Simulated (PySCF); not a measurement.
# Eu(OCH3)2: forces at shaken geometries

Aim: move all atoms of relaxed Eu(OCH3)2 at random and read energies and forces. The structure is generated, not taken from experiment.

Program: PySCF 2.14.0. Level of theory: PBE0, Eu lcecp-0-SVP with ECP53, O def2-SVP, C def2-SVP, H def2-SVP; scalar-relativistic core potentials, no spin–orbit coupling. These are calculated values, not measurements.

3 further runs of the same task are left out: 1 for a known fault of the program, 2 that didn't finish.

**1. Where the work starts**

11 atoms, charge 0, spin multiplicity 1.

Bond lengths: Eu1–O2 2.206 Å, Eu1–O7 2.206 Å, O2–C3 1.371 Å, C3–H4 1.113 Å, C3–H5 1.113 Å, C3–H6 1.113 Å, O7–C8 1.371 Å, C8–H9 1.113 Å, C8–H10 1.113 Å, C8–H11 1.113 Å. Angles: O2–Eu1–O7 180.0°, Eu1–O2–C3 180.0°, O2–C3–H4 113.1°, O2–C3–H5 113.1°, O2–C3–H6 113.1°, H4–C3–H5 105.6°, H4–C3–H6 105.6°, H5–C3–H6 105.6°, Eu1–O7–C8 180.0°, O7–C8–H9 113.1°, O7–C8–H10 113.1°, O7–C8–H11 113.1°, H9–C8–H10 105.6°, H9–C8–H11 105.6°, H10–C8–H11 105.6°.

Coordinates:

```mol
C2H6EuO2
  3D, bonds by distance, orders not assigned

 11 10  0  0  0  0  0  0  0  0999 V2000
    0.0000   -0.0000    0.0000 Eu  0  0
    0.0000   -0.0000    2.2061 O   0  0
    0.0000   -0.0000    3.5775 C   0  0
   -0.9953    0.2418    4.0142 H   0  0
    0.2883   -0.9829    4.0142 H   0  0
    0.7071    0.7411    4.0142 H   0  0
   -0.0000    0.0000   -2.2061 O   0  0
   -0.0000    0.0000   -3.5775 C   0  0
   -0.9953   -0.2418   -4.0142 H   0  0
    0.2883    0.9829   -4.0142 H   0  0
    0.7071   -0.7411   -4.0142 H   0  0
  1  2  8  0
  1  7  8  0
  2  3  8  0
  3  4  8  0
  3  5  8  0
  3  6  8  0
  7  8  8  0
  8  9  8  0
  8 10  8  0
  8 11  8  0
M  END
```

Formal oxidation states: Eu +2. Each metal's 7 4f electrons lie in its core potential, so multiplicities, spins and levels count the valence alone. An earlier session relaxed this geometry at PBE0, Eu lcecp-0-SVP with ECP53, O def2-SVP, C def2-SVP, H def2-SVP (singlet, point group D3).

Its energy there is -259.266188 Eh.

**2. Atoms moved at random, σ = 0.06 Å**

The input, run.py (the lines that set the calculation):

```python
mol = gto.M(atom='''
Eu     0.02932    -0.02241    -0.00587
O     -0.00285     0.00275     2.15058
C     -0.03165    -0.00073     3.71702
H     -0.99063     0.31923     4.04248
H      0.24335    -0.84889     3.98087
H      0.68826     0.68913     4.17349
O      0.01946    -0.02359    -2.36993
C      0.06938    -0.03946    -3.60814
H     -1.15846    -0.32867    -4.02513
H      0.36454     0.96348    -4.04640
H      0.76929    -0.71084    -4.00898''',
    basis={'Eu': 'lcecp-0-SVP', 'O': 'def2-SVP', 'C': 'def2-SVP', 'H': 'def2-SVP'},
    ecp={'Eu': 'lcecp-0-SVP'},
    charge=0, spin=0)
mf = dft.RKS(mol, xc='PBE0')
mf.grids.atom_grid = (50, 194)  # f atoms: unpruned, at least (60, 302)
mf = mf.density_fit()  # fitting sets: Eu AutoAux, O def2-universal-JKFIT, C def2-universal-JKFIT, H def2-universal-JKFIT
mf.conv_tol = 1e-08; mf.max_cycle = 55
mf.kernel(dm0)  # dm0: the density of the relaxed state
```

Launch:

```
OMP_NUM_THREADS=2 python run.py
```

Output:

```text
init E= -259.207592302561
cycle= 1 E= -259.170208948787  delta_E= 0.0374  |g|= 0.183  |ddm|= 0.623
cycle= 2 E= -259.162845576176  delta_E= 0.00736  |g|= 0.274  |ddm|= 0.341
cycle= 3 E= -259.177527944121  delta_E= -0.0147  |g|= 0.0706  |ddm|= 0.24
cycle= 4 E= -259.178533342088  delta_E= -0.00101  |g|= 0.00633  |ddm|= 0.0582
cycle= 5 E= -259.178542729599  delta_E= -9.39e-06  |g|= 0.00242  |ddm|= 0.00829
cycle= 6 E= -259.178544310639  delta_E= -1.58e-06  |g|= 0.000352  |ddm|= 0.00262
cycle= 7 E= -259.178544342994  delta_E= -3.24e-08  |g|= 0.000168  |ddm|= 0.000605
cycle= 8 E= -259.17854434834  delta_E= -5.35e-09  |g|= 7.66e-05  |ddm|= 0.000211
Extra cycle  E= -259.178544345956  delta_E= 2.38e-09  |g|= 0.00014  |ddm|= 0.000211
converged SCF energy = -259.178544345956
```

Wall time 4.4 s (2 threads of Arm Neoverse V2, shared host).

Result: E = -259.178544 Eh (+2.385 eV from the relaxed state), frontier levels not given, since the 4f levels lie in the core, Mulliken charge on Eu1 +1.00 e, largest force component 8.885 eV/Å. 

| atom | Fx | Fy | Fz (eV/Å) |
| --- | --- | --- | --- |
| Eu1 | -0.041 | 0.004 | -1.293 |
| O2 | 0.067 | 0.246 | 4.009 |
| C3 | -1.185 | 8.166 | -6.842 |
| H4 | -1.344 | 0.002 | 0.443 |
| H5 | 2.193 | -8.885 | 2.837 |
| H6 | 0.276 | 0.469 | -0.398 |
| O7 | 0.296 | 0.051 | 8.616 |
| C8 | -4.108 | 1.459 | -5.289 |
| H9 | 3.032 | 0.620 | -0.170 |
| H10 | -0.452 | -0.199 | -0.462 |
| H11 | 1.267 | -1.933 | -1.449 |

**3. Atoms moved at random, σ = 0.03 Å**

The input, run.py (the lines that set the calculation):

```python
mol = gto.M(atom='''
Eu    -0.02803    -0.00598    -0.02783
O     -0.06529     0.00925     2.19574
C      0.03984    -0.01065     3.60202
H     -1.00994     0.23560     3.98328
H      0.27861    -1.01132     3.98469
H      0.75178     0.74011     4.00505
O      0.03504     0.03154    -2.20522
C     -0.00820    -0.00170    -3.54405
H     -0.97964    -0.21578    -4.02757
H      0.24696     0.93573    -3.97086
H      0.73888    -0.70679    -3.99526''',
    basis={'Eu': 'lcecp-0-SVP', 'O': 'def2-SVP', 'C': 'def2-SVP', 'H': 'def2-SVP'},
    ecp={'Eu': 'lcecp-0-SVP'},
    charge=0, spin=0)
mf = dft.RKS(mol, xc='PBE0')
mf.grids.atom_grid = (50, 194)  # f atoms: unpruned, at least (60, 302)
mf = mf.density_fit()  # fitting sets: Eu AutoAux, O def2-universal-JKFIT, C def2-universal-JKFIT, H def2-universal-JKFIT
mf.conv_tol = 1e-08; mf.max_cycle = 55
mf.kernel(dm0)  # dm0: the density of the relaxed state
```

Launch:

```
OMP_NUM_THREADS=2 python run.py
```

Output:

```text
init E= -259.264169508089
cycle= 1 E= -259.256551137932  delta_E= 0.00762  |g|= 0.0734  |ddm|= 0.242
cycle= 2 E= -259.254042148043  delta_E= 0.00251  |g|= 0.135  |ddm|= 0.191
cycle= 3 E= -259.257896314433  delta_E= -0.00385  |g|= 0.0124  |ddm|= 0.117
cycle= 4 E= -259.257925146037  delta_E= -2.88e-05  |g|= 0.00428  |ddm|= 0.0123
cycle= 5 E= -259.257929081416  delta_E= -3.94e-06  |g|= 0.000944  |ddm|= 0.00373
cycle= 6 E= -259.257929198514  delta_E= -1.17e-07  |g|= 0.000712  |ddm|= 0.00138
cycle= 7 E= -259.257929298202  delta_E= -9.97e-08  |g|= 5.49e-05  |ddm|= 0.000573
cycle= 8 E= -259.257929299167  delta_E= -9.66e-10  |g|= 1.57e-05  |ddm|= 8.88e-05
Extra cycle  E= -259.257929299178  delta_E= -1.1e-11  |g|= 1.82e-05  |ddm|= 3.74e-05
converged SCF energy = -259.257929299178
```

Run time: 4.5 s. Hardware: 2 threads of Arm Neoverse V2, shared host.

Read off: E = -259.257929 Eh (+0.225 eV from the relaxed state), frontier levels not given, since the 4f levels lie in the core, Mulliken charge on Eu1 +0.99 e, largest force component 2.052 eV/Å. 

| atom | Fx | Fy | Fz (eV/Å) |
| --- | --- | --- | --- |
| Eu1 | -0.038 | 0.025 | 0.680 |
| O2 | 0.743 | -0.086 | 0.710 |
| C3 | -2.052 | 0.566 | -1.544 |
| H4 | 1.084 | -0.119 | 0.329 |
| H5 | 0.291 | -0.233 | 0.232 |
| H6 | -0.016 | -0.140 | 0.027 |
| O7 | -0.386 | -0.253 | 0.979 |
| C8 | 0.499 | -1.026 | -0.889 |
| H9 | -0.397 | -0.416 | 0.244 |
| H10 | 0.555 | 1.752 | -0.813 |
| H11 | -0.282 | -0.068 | 0.046 |

**4. Atoms moved at random, σ = 0.1 Å**

The input, run.py (the lines that set the calculation):

```python
mol = gto.M(atom='''
Eu     0.01088     0.08427    -0.02894
O      0.04082    -0.05698     2.03229
C     -0.05720    -0.17252     3.48993
H     -0.98569     0.16806     4.04143
H      0.26937    -0.92831     3.95260
H      0.69589     0.87125     4.21366
O     -0.01442    -0.02075    -2.24186
C     -0.02918    -0.15439    -3.61131
H     -1.13419    -0.11523    -3.93049
H      0.37409     1.04305    -3.88553
H      0.82963    -0.71844    -4.03179''',
    basis={'Eu': 'lcecp-0-SVP', 'O': 'def2-SVP', 'C': 'def2-SVP', 'H': 'def2-SVP'},
    ecp={'Eu': 'lcecp-0-SVP'},
    charge=0, spin=0)
mf = dft.RKS(mol, xc='PBE0')
mf.grids.atom_grid = (50, 194)  # f atoms: unpruned, at least (60, 302)
mf = mf.density_fit()  # fitting sets: Eu AutoAux, O def2-universal-JKFIT, C def2-universal-JKFIT, H def2-universal-JKFIT
mf.conv_tol = 1e-08; mf.max_cycle = 55
mf.kernel(dm0)  # dm0: the density of the relaxed state
```

Launch:

```
OMP_NUM_THREADS=2 python run.py
```

Output:

```text
init E= -258.987494493818
cycle= 1 E= -259.133584253942  delta_E= -0.146  |g|= 0.225  |ddm|= 0.637
cycle= 2 E= -259.131652740364  delta_E= 0.00193  |g|= 0.262  |ddm|= 0.489
cycle= 3 E= -259.14698540168  delta_E= -0.0153  |g|= 0.075  |ddm|= 0.28
cycle= 4 E= -259.148113017993  delta_E= -0.00113  |g|= 0.0178  |ddm|= 0.0698
cycle= 5 E= -259.14818287322  delta_E= -6.99e-05  |g|= 0.0035  |ddm|= 0.0179
cycle= 6 E= -259.148186006276  delta_E= -3.13e-06  |g|= 0.00158  |ddm|= 0.00493
cycle= 7 E= -259.148186491688  delta_E= -4.85e-07  |g|= 0.00059  |ddm|= 0.00172
cycle= 8 E= -259.148186561786  delta_E= -7.01e-08  |g|= 0.00011  |ddm|= 0.000526
cycle= 9 E= -259.148186564941  delta_E= -3.15e-09  |g|= 4.15e-05  |ddm|= 0.000148
Extra cycle  E= -259.148186564809  delta_E= 1.32e-10  |g|= 5.29e-05  |ddm|= 9.69e-05
converged SCF energy = -259.148186564809
```

Run time: 4.6 s. Hardware: 2 threads of Arm Neoverse V2, shared host.

Read off: E = -259.148187 Eh (+3.211 eV from the relaxed state), frontier levels not given, since the 4f levels lie in the core, Mulliken charge on Eu1 +0.97 e, largest force component 11.075 eV/Å. 

| atom | Fx | Fy | Fz (eV/Å) |
| --- | --- | --- | --- |
| Eu1 | 0.032 | 0.290 | -2.477 |
| O2 | -0.553 | -0.816 | 6.494 |
| C3 | -1.111 | 11.075 | -3.578 |
| H4 | 0.017 | -0.524 | -1.368 |
| H5 | 3.138 | -7.220 | 3.224 |
| H6 | -1.514 | -2.746 | -2.225 |
| O7 | 0.027 | -1.512 | 0.626 |
| C8 | 0.425 | 6.060 | 1.028 |
| H9 | 1.611 | -1.056 | -0.709 |
| H10 | -1.071 | -2.755 | -0.678 |
| H11 | -1.001 | -0.796 | -0.336 |

**5. Results**

| σ (Å) | energy rise (eV) | harmonic estimate −½ F·u (eV) | largest force component (eV/Å) |
| --- | --- | --- | --- |
| 0.06 | 2.385 | 2.373 | 8.89 |
| 0.03 | 0.225 | 0.227 | 2.05 |
| 0.1 | 3.211 | 2.924 | 11.08 |

Every displacement raises the energy. For a harmonic well the rise equals −½ F·u; the two differ by at most 9 % here (a move with σ = 0.1 Å), from anharmonicity, the grid and the small forces left at the relaxed point. The bases are small and lack diffuse functions. Spin–orbit coupling is left out.
